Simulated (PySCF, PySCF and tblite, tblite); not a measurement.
# C₆H₁₁NO: a path driven as rotation about a bond, and NMR exchange

How fast is rotation about a bond in C₆H₁₁NO (`CC(=O)/C=C\N(C)C`), and when do the exchanging lines merge?

Computed with tblite 0.8.0 (tight binding) and PySCF 2.14.0 (DFT, with response routines of our own); each step states its level. Atoms count from 0 throughout.

## 1. The starting structure

19 atoms, charge 0, multiplicity 1; geometry from: force field or distance geometry start.

Bonds of the start (Å): C0–C1 1.52, C0–H10 1.09, C0–H8 1.09, C0–H9 1.08, C1–C3 1.48, C1–O2 1.22, C3–C4 1.35, C3–H11 1.08, C4–H12 1.10, C4–N5 1.39, C6–H13 1.10, C6–H14 1.09, C6–H15 1.10, C7–H16 1.09, C7–H17 1.10, C7–H18 1.10, N5–C6 1.46, N5–C7 1.46.

## 2. GFN2-xTB relaxation, start minimum

Job settings and geometry (Å):

```
{"job": {"xc": "GFN2-xTB", "basis": "xTB", "kind": "relax"}, "charge": 0, "multiplicity": 1}
C      2.124400    -0.536400    -0.720700
C      1.823900     0.949700    -0.761300
O      2.400700     1.687000    -1.551000
C      0.900400     1.547000     0.232500
C     -0.201900     0.973100     0.756100
N     -0.860800    -0.211400     0.438000
C     -1.795200    -0.774300     1.415100
C     -1.256600    -0.483300    -0.942200
H      1.601300    -1.034800    -1.540000
H      3.190100    -0.684400    -0.825100
H      1.819500    -0.982700     0.231300
H      1.203000     2.520600     0.583300
H     -0.709500     1.515300     1.562600
H     -1.354000    -0.768600     2.420500
H     -2.032300    -1.810200     1.174400
H     -2.731000    -0.201600     1.448200
H     -0.579000    -0.046700    -1.676500
H     -2.262100    -0.083400    -1.137600
H     -1.290600    -1.565600    -1.114900
```

The run is started by

```
OMP_NUM_THREADS=1 python ens_run.py task.json out
```

This one command runs the whole study; its stages follow in the order run.

The program printed:

```text
step      E/eV     max force
  0    -691.20998    1.239
  1    -691.24977    0.754
  2    -691.27184    0.625
  3    -691.29368    0.388
  4    -691.30607    0.186
  5    -691.31139    0.210
  6    -691.31795    0.169
  7    -691.32099    0.162
  8    -691.32353    0.116
  9    -691.32595    0.130
 10    -691.32903    0.156
 11    -691.33284    0.170
 12    -691.33735    0.145
 13    -691.34147    0.130
 14    -691.34459    0.156
 15    -691.34716    0.145
 16    -691.34968    0.113
 17    -691.35206    0.095
 18    -691.35397    0.081
 19    -691.35545    0.101
 20    -691.35685    0.091
 21    -691.35849    0.094
 22    -691.36048    0.109
 23    -691.36272    0.129
 24    -691.36509    0.134
 25    -691.36750    0.135
 26    -691.36994    0.131
 27    -691.37250    0.130
 28    -691.37527    0.161
 29    -691.37819    0.158
 30    -691.38111    0.110
 31    -691.38368    0.117
 32    -691.38604    0.135
 33    -691.38876    0.156
 34    -691.39176    0.158
 35    -691.39429    0.111
 36    -691.39603    0.086
 37    -691.39739    0.093
 38    -691.39883    0.101
 39    -691.40028    0.105
 40    -691.40156    0.118
 41    -691.40262    0.093
 42    -691.40386    0.075
 43    -691.40502    0.086
 44    -691.40683    0.101
 45    -691.40810    0.079
 46    -691.40899    0.076
 47    -691.40968    0.076
 48    -691.41054    0.078
 49    -691.41139    0.071
 50    -691.41199    0.057
 51    -691.41243    0.045
 52    -691.41286    0.051
 53    -691.41332    0.051
 54    -691.41372    0.055
 55    -691.41404    0.043
 56    -691.41435    0.056
 57    -691.41470    0.057
 58    -691.41511    0.071
 59    -691.41555    0.079
 60    -691.41593    0.053
 61    -691.41624    0.057
 62    -691.41653    0.050
 63    -691.41678    0.054
 64    -691.41701    0.049
 65    -691.41722    0.038
 66    -691.41738    0.030
 67    -691.41752    0.041
 68    -691.41766    0.043
 69    -691.41784    0.033
 70    -691.41807    0.043
 71    -691.41826    0.038
 72    -691.41844    0.031
 73    -691.41863    0.032
 74    -691.41888    0.039
 75    -691.41916    0.044
 76    -691.41942    0.039
 77    -691.41969    0.038
 78    -691.41999    0.039
 79    -691.42027    0.038
 80    -691.42054    0.037
 81    -691.42078    0.036
 82    -691.42100    0.033
 83    -691.42119    0.032
 84    -691.42131    0.020
 85    -691.42137    0.017
 86    -691.42140    0.016
 87    -691.42143    0.015
 88    -691.42146    0.014
 89    -691.42150    0.013
 90    -691.42154    0.014
 91    -691.42157    0.016
 92    -691.42160    0.013
 93    -691.42163    0.009
 94    -691.42165    0.008
 95    -691.42166    0.006
 96    -691.42167    0.005
 97    -691.42168    0.004
 98    -691.42168    0.004
 99    -691.42168    0.003
```

Relaxing gained 0.212 eV and moved the atoms by 0.33 Å on average (rms).

## 3. Relaxed scan, rotation

Job settings and geometry (Å):

```
{"job": {"xc": "GFN2-xTB", "basis": "xTB", "coordinate": [["t", [5, 4, 3, 1], 0.25], ["t", [5, 4, 3, 11], 0.25], ["t", [12, 4, 3, 1], 0.25], ["t", [12, 4, 3, 11], 0.25]], "kind": "drive"}, "charge": 0, "multiplicity": 1}
C      2.024935    -0.528768    -0.895048
C      1.691334     0.954643    -0.862729
O      2.161318     1.711970    -1.691845
C      0.929258     1.429954     0.286213
C     -0.121758     0.876649     0.926183
N     -0.902458    -0.165154     0.543824
C     -1.960160    -0.618667     1.411408
C     -1.058560    -0.545150    -0.837686
H      1.789475    -0.952131    -1.868947
H      3.102380    -0.615117    -0.758828
H      1.524649    -1.079695    -0.106684
H      1.277343     2.380412     0.666401
H     -0.431014     1.326308     1.864059
H     -1.728689    -0.379065     2.446761
H     -2.060540    -1.702196     1.322111
H     -2.922813    -0.162174     1.149100
H     -0.508154     0.144021    -1.474281
H     -2.117946    -0.505373    -1.110108
H     -0.698403    -1.561216    -1.017367
```

The program printed:

```text
point  coordinate     E/eV
  0     92.500     -691.35677
  1    106.400     -691.17520
  2    122.200     -691.06910
  3    136.000     -691.28141
  4    150.100     -690.94809
  5    164.500     -690.50407
  6    185.200     -690.05578
  7    202.700     -690.54619
  8    217.400     -690.97395
  9    231.700     -691.34295
 10    245.800     -691.62016
 11    259.500     -691.76731
```

The highest point is number 6, 30.0 kcal/mol above the first.

## 4. Nudged elastic band, leg 1

The job, as its differences from that of step 3:

```diff
@@ -1,2 +1,2 @@
-{"job": {"xc": "GFN2-xTB", "basis": "xTB", "coordinate": [["t", [5, 4, 3, 1], 0.25], ["t", [5, 4, 3, 11], 0.25], ["t", [12, 4, 3, 1], 0.25], ["t", [12, 4, 3, 11], 0.25]], "kind": "drive"}, "charge": 0, "multiplicity": 1}
+{"job": {"xc": "GFN2-xTB", "basis": "xTB", "kind": "neb"}, "charge": 0, "multiplicity": 1}
 C      2.024935    -0.528768    -0.895048
```

The program printed:

```text
image   E - E0 / eV
  0       0.0000
  1       0.0970
  2       0.1422
  3      -0.1238
  4      -0.1764
  5      -0.2184
  6      -0.2439
```

The highest point is number 2, 3.3 kcal/mol above the first.

## 5. Saddle search, leg 1

Job settings and geometry (Å):

```
{"job": {"xc": "GFN2-xTB", "basis": "xTB", "kind": "saddle"}, "charge": 0, "multiplicity": 1}
C      2.518593    -0.159755    -1.273945
C      1.428216     0.836266    -0.936828
O      0.886325     1.499130    -1.794585
C      1.092686     0.941071     0.497412
C     -0.075604     0.644461     1.087488
N     -1.156725     0.007964     0.562100
C     -2.356132    -0.154753     1.339807
C     -1.085796    -0.847050    -0.595049
H      2.666251    -0.194895    -2.350637
H      3.448510     0.113987    -0.783451
H      2.222547    -1.142767    -0.911049
H      1.877478     1.361980     1.107440
H     -0.196098     0.904653     2.133923
H     -2.262106     0.348630     2.299250
H     -2.571181    -1.214579     1.516543
H     -3.205326     0.280776     0.803511
H     -0.327521    -0.504229    -1.287851
H     -2.045519    -0.838726    -1.111782
H     -0.858596    -1.882162    -0.302298
```

The program printed:

```text
step      E/eV     max force
  0    -691.27945   0.0644
  1    -691.28075   0.1092
  2    -691.28714   0.1346
  3    -691.28475   0.1867
  4    -691.28518   0.2819
  5    -691.30044   0.1757
  6    -691.29907   0.1079
  7    -691.29501   0.3333
  8    -691.29855   0.0675
  9    -691.29749   0.0769
 10    -691.29678   0.1155
 11    -691.29769   0.0824
 12    -691.29908   0.1093
 13    -691.30140   0.0441
 14    -691.29913   0.3112
 15    -691.30260   0.0617
 16    -691.30283   0.0177
 17    -691.30337   0.0309
 18    -691.30347   0.0521
 19    -691.30317   0.0646
 20    -691.30358   0.0100
 21    -691.30360   0.0022
lowest wavenumbers (cm-1): -109.1 54.3 93.8 123.5 149.3 179.8
```

Point group C1; 1 imaginary mode, 109i cm⁻¹, carried by O2, C0. Steps downhill from it reached both ends.

## 6. Nudged elastic band, leg 2

Job settings and geometry (Å):

```
{"job": {"xc": "GFN2-xTB", "basis": "xTB", "kind": "neb"}, "charge": 0, "multiplicity": 1}
C      3.043947     0.365297    -1.260431
C      1.573234     0.057326    -1.034465
O      0.919700    -0.462411    -1.931188
C      1.113522     0.441927     0.274156
C     -0.085149     0.359426     0.924303
N     -1.293839    -0.116661     0.609983
C     -2.373667    -0.044483     1.561058
C     -1.663107    -0.748653    -0.630046
H      3.332525     0.050682    -2.259853
H      3.221467     1.433400    -1.152738
H      3.651778    -0.159724    -0.526418
H      1.889327     0.900193     0.873323
H     -0.068773     0.770582     1.930182
H     -2.054188     0.433023     2.484767
H     -2.738136    -1.049557     1.794289
H     -3.206682     0.527487     1.141461
H     -0.816371    -0.755604    -1.314155
H     -2.494168    -0.206681    -1.089043
H     -1.984487    -1.776977    -0.442489
```

The program printed:

```text
image   E - E0 / eV
  0       0.0000
  1       0.0247
  2       0.1496
  3       1.7133
  4       0.2597
  5      -0.0526
  6      -0.1292
```

The run did not converge, so its numbers are no properties of the molecule.

## 7. Saddle search, leg 2

Job settings and geometry (Å):

```
{"job": {"xc": "GFN2-xTB", "basis": "xTB", "kind": "saddle"}, "charge": 0, "multiplicity": 1}
C      2.952679     0.367995    -1.315743
C      1.570468     0.786467    -0.813792
O      0.945205     1.667344    -1.419395
C      1.111826     0.068593     0.296176
C     -0.116981     0.383275     0.932527
N     -1.272043    -0.171281     0.662714
C     -2.510761     0.250509     1.266696
C     -1.379369    -1.254157    -0.286670
H      2.990805     0.492100    -2.395394
H      3.690125     1.036150    -0.872061
H      3.194056    -0.658815    -1.055282
H      1.730961    -0.707136     0.711625
H     -0.186967     1.221581     1.632955
H     -2.359045     1.149190     1.862667
H     -2.912594    -0.544190     1.902565
H     -3.244169     0.467272     0.487825
H     -1.729583    -0.856102    -1.241837
H     -2.083492    -2.007146     0.070780
H     -0.391120    -1.691650    -0.426355
```

The program printed:

```text
step      E/eV     max force
  0    -690.05578   0.3601
  1    -690.05030   0.1665
  2    -690.04789   0.3687
  3    -690.05126   0.1000
  4    -690.05339   0.1213
  5    -690.05572   0.1120
  6    -690.05848   0.0944
  7    -690.05946   0.0437
  8    -690.05926   0.1502
  9    -690.05988   0.0454
 10    -690.06018   0.0662
 11    -690.06041   0.0017
lowest wavenumbers (cm-1): -1325.2 31.1 81.3 93.1 118.1 134.0
```

Point group C1; 1 imaginary mode, 1325i cm⁻¹, carried by H11, H12. Steps downhill from it reached both ends.

## 8. Shieldings, start: PBE0/pcSseg-1

Job settings and geometry (Å):

```
{"job": {"kind": "nmr", "xc": "PBE0", "basis": "pcSseg-1", "pop": false}, "charge": 0, "multiplicity": 1}
C      2.024935    -0.528768    -0.895048
C      1.691334     0.954643    -0.862729
O      2.161318     1.711970    -1.691845
C      0.929258     1.429954     0.286213
C     -0.121758     0.876649     0.926183
N     -0.902458    -0.165154     0.543824
C     -1.960160    -0.618667     1.411408
C     -1.058560    -0.545150    -0.837686
H      1.789475    -0.952131    -1.868947
H      3.102380    -0.615117    -0.758828
H      1.524649    -1.079695    -0.106684
H      1.277343     2.380412     0.666401
H     -0.431014     1.326308     1.864059
H     -1.728689    -0.379065     2.446761
H     -2.060540    -1.702196     1.322111
H     -2.922813    -0.162174     1.149100
H     -0.508154     0.144021    -1.474281
H     -2.117946    -0.505373    -1.110108
H     -0.698403    -1.561216    -1.017367
```

The program printed:

```text
coarse grid: 15488 points
cycle   1  E = -364.5174299359  dE =  1.146e+00  |g| = 8.387e-01  |ddm| = 3.806e+00
cycle   2  E = -363.9742182148  dE =  5.432e-01  |g| = 1.793e+00  |ddm| = 3.138e+00
cycle   3  E = -364.6605837133  dE = -6.864e-01  |g| = 2.140e-01  |ddm| = 2.595e+00
cycle   4  E = -364.6709733708  dE = -1.039e-02  |g| = 7.994e-02  |ddm| = 2.747e-01
cycle   5  E = -364.6724439425  dE = -1.471e-03  |g| = 1.614e-02  |ddm| = 7.469e-02
cycle   6  E = -364.6724875905  dE = -4.365e-05  |g| = 9.488e-03  |ddm| = 1.967e-02
cycle   7  E = -364.6725062680  dE = -1.868e-05  |g| = 2.915e-03  |ddm| = 9.397e-03
cycle   8  E = -364.6725081933  dE = -1.925e-06  |g| = 7.838e-04  |ddm| = 3.525e-03
final grid: 148544 points
cycle   9  E = -364.7301266966  dE = -5.067e-05  |g| = 1.343e-02  |ddm| = 3.696e-02
cycle  10  E = -364.7300407671  dE =  8.593e-05  |g| = 2.486e-02  |ddm| = 2.996e-02
cycle  11  E = -364.7301633582  dE = -1.226e-04  |g| = 3.228e-03  |ddm| = 2.258e-02
cycle  12  E = -364.7301654906  dE = -2.132e-06  |g| = 2.672e-04  |ddm| = 2.804e-03
cycle  13  E = -364.7301655057  dE = -1.502e-08  |g| = 1.107e-04  |ddm| = 3.612e-04
cycle  14  E = -364.7301655082  dE = -2.511e-09  |g| = 4.082e-05  |ddm| = 1.145e-04
cycle  15  E = -364.7301655085  dE = -3.661e-10  |g| = 8.614e-06  |ddm| = 4.036e-05
converged SCF energy = -364.7301655085

GIAO shielding tensors (ppm)
atom      isotropic    diamagn.    paramagn.     s11        s22        s33       span
  0 C      155.700     253.597     -97.898    140.005    144.338    182.756     42.751
  1 C      -14.710     248.033    -262.743    -99.026    -46.800    101.695    200.721
  2 O     -324.512     397.606    -722.118   -923.601   -398.562    348.627   1272.228
  3 C       78.768     256.703    -177.935      4.284     95.616    136.403    132.119
  4 C       34.813     255.073    -220.260    -68.452     53.679    119.212    187.665
  5 N      179.363     330.375    -151.012    117.039    202.094    218.957    101.918
  6 C      141.481     244.342    -102.861    112.061    125.665    186.716     74.655
  7 C      142.000     249.789    -107.789    119.176    126.062    180.762     61.586
  8 H       29.884      30.945      -1.061     26.899     29.202     33.551      6.653
  9 H       29.548      28.739       0.809     26.572     27.227     34.844      8.272
 10 H       29.558      33.816      -4.257     26.127     30.170     32.378      6.251
 11 H       26.788      31.326      -4.538     24.711     27.393     28.261      3.550
 12 H       25.280      32.205      -6.925     21.999     24.277     29.564      7.564
 13 H       28.818      29.450      -0.632     24.951     27.016     34.487      9.536
 14 H       28.831      28.991      -0.160     24.529     26.842     35.122     10.594
 15 H       28.758      28.617       0.141     24.793     26.448     35.034     10.241
 16 H       28.790      33.020      -4.230     24.747     28.997     32.626      7.879
 17 H       29.141      30.959      -1.818     24.772     27.340     35.310     10.538
 18 H       28.611      32.214      -3.603     25.043     27.094     33.696      8.653
```

It took 27 s on 1 thread of Arm Neoverse V1, shared host; peak memory 0.91 GiB.

In short: HOMO -6.00 eV, LUMO -0.72 eV; dipole 5.61 D.

## 9. Shieldings, saddle of leg 2: PBE0/pcSseg-1

Job settings and geometry (Å):

```
{"job": {"kind": "nmr", "xc": "PBE0", "basis": "pcSseg-1", "pop": false}, "charge": 0, "multiplicity": 1}
C      2.943888     0.332187    -1.297869
C      1.550785     0.750213    -0.825314
O      0.917952     1.603326    -1.464093
C      1.106475     0.071686     0.312036
C     -0.115801     0.392616     0.957182
N     -1.265022    -0.161157     0.668453
C     -2.515620     0.267367     1.238873
C     -1.362328    -1.230046    -0.293219
H      2.994451     0.439495    -2.378625
H      3.679238     1.001535    -0.854164
H      3.180131    -0.690267    -1.016271
H      1.757061    -0.653795     0.764619
H     -0.193843     1.230366     1.656767
H     -2.349123     1.052335     1.974040
H     -3.015346    -0.575749     1.720962
H     -3.169442     0.653058     0.453676
H     -2.058861    -0.954047    -1.085074
H     -1.713665    -2.144203     0.188579
H     -0.370929    -1.384916    -0.720560
```

The program printed:

```text
coarse grid: 15488 points
cycle   1  E = -364.4362762563  dE =  1.231e+00  |g| = 9.184e-01  |ddm| = 3.776e+00
cycle   2  E = -361.8646041643  dE =  2.572e+00  |g| = 2.807e+00  |ddm| = 3.892e+00
cycle   3  E = -364.5306780803  dE = -2.666e+00  |g| = 5.820e-01  |ddm| = 3.704e+00
cycle   4  E = -364.6137842848  dE = -8.311e-02  |g| = 2.353e-01  |ddm| = 7.201e-01
cycle   5  E = -364.6225054774  dE = -8.721e-03  |g| = 1.454e-01  |ddm| = 2.808e-01
cycle   6  E = -364.6269810888  dE = -4.476e-03  |g| = 3.542e-02  |ddm| = 1.524e-01
cycle   7  E = -364.6272265294  dE = -2.454e-04  |g| = 1.374e-02  |ddm| = 3.718e-02
cycle   8  E = -364.6272693110  dE = -4.278e-05  |g| = 2.315e-03  |ddm| = 1.313e-02
cycle   9  E = -364.6272710216  dE = -1.711e-06  |g| = 1.136e-03  |ddm| = 5.339e-03
final grid: 148544 points
cycle  10  E = -364.6834388039  dE = -3.517e-05  |g| = 1.092e-02  |ddm| = 3.189e-02
cycle  11  E = -364.6833984589  dE =  4.034e-05  |g| = 1.807e-02  |ddm| = 2.913e-02
cycle  12  E = -364.6834634917  dE = -6.503e-05  |g| = 3.145e-03  |ddm| = 2.385e-02
cycle  13  E = -364.6834655540  dE = -2.062e-06  |g| = 2.975e-04  |ddm| = 3.913e-03
cycle  14  E = -364.6834655704  dE = -1.646e-08  |g| = 2.745e-04  |ddm| = 5.543e-04
cycle  15  E = -364.6834655916  dE = -2.121e-08  |g| = 3.721e-05  |ddm| = 3.213e-04
cycle  16  E = -364.6834655953  dE = -3.684e-09  |g| = 1.990e-05  |ddm| = 2.565e-04
cycle  17  E = -364.6834655968  dE = -1.514e-09  |g| = 1.251e-05  |ddm| = 1.921e-04
cycle  18  E = -364.6834655973  dE = -4.374e-10  |g| = 2.995e-06  |ddm| = 1.457e-04
converged SCF energy = -364.6834655973

GIAO shielding tensors (ppm)
atom      isotropic    diamagn.    paramagn.     s11        s22        s33       span
  0 C      153.650     252.811     -99.161    120.246    150.276    190.429     70.183
  1 C        8.228     242.547    -234.319    -62.540      0.419     86.803    149.343
  2 O      -95.880     407.400    -503.280   -437.459   -152.670    302.487    739.946
  3 C      116.405     265.544    -149.139     58.689    112.577    177.949    119.259
  4 C      -27.583     257.266    -284.849   -149.896    -40.163    107.310    257.206
  5 N       35.137     333.643    -298.506   -151.218     64.835    191.794    343.012
  6 C      143.596     244.542    -100.946    121.079    123.943    185.765     64.686
  7 C      148.682     250.182    -101.500    121.487    141.640    182.919     61.433
  8 H       30.407      29.329       1.078     27.952     28.625     34.643      6.692
  9 H       29.304      28.404       0.901     26.522     28.264     33.127      6.605
 10 H       30.007      31.288      -1.280     26.729     30.179     33.113      6.384
 11 H       27.892      36.224      -8.332     25.682     27.982     30.012      4.330
 12 H       21.350      32.551     -11.201     16.577     20.061     27.412     10.835
 13 H       28.044      28.866      -0.822     24.637     26.875     32.620      7.982
 14 H       28.397      27.370       1.027     24.394     26.635     34.162      9.768
 15 H       28.262      28.316      -0.054     24.620     26.152     34.016      9.396
 16 H       28.792      31.485      -2.693     25.323     26.660     34.393      9.070
 17 H       29.346      30.778      -1.432     25.422     26.990     35.627     10.205
 18 H       24.824      31.385      -6.561     19.623     24.702     30.147     10.524
```

Run time: 29 s. Hardware: 1 thread of Arm Neoverse V1, shared host; peak memory 0.93 GiB.

In short: HOMO -4.71 eV, LUMO -1.89 eV; dipole 8.05 D.

(Continued in part 2 of 3.)
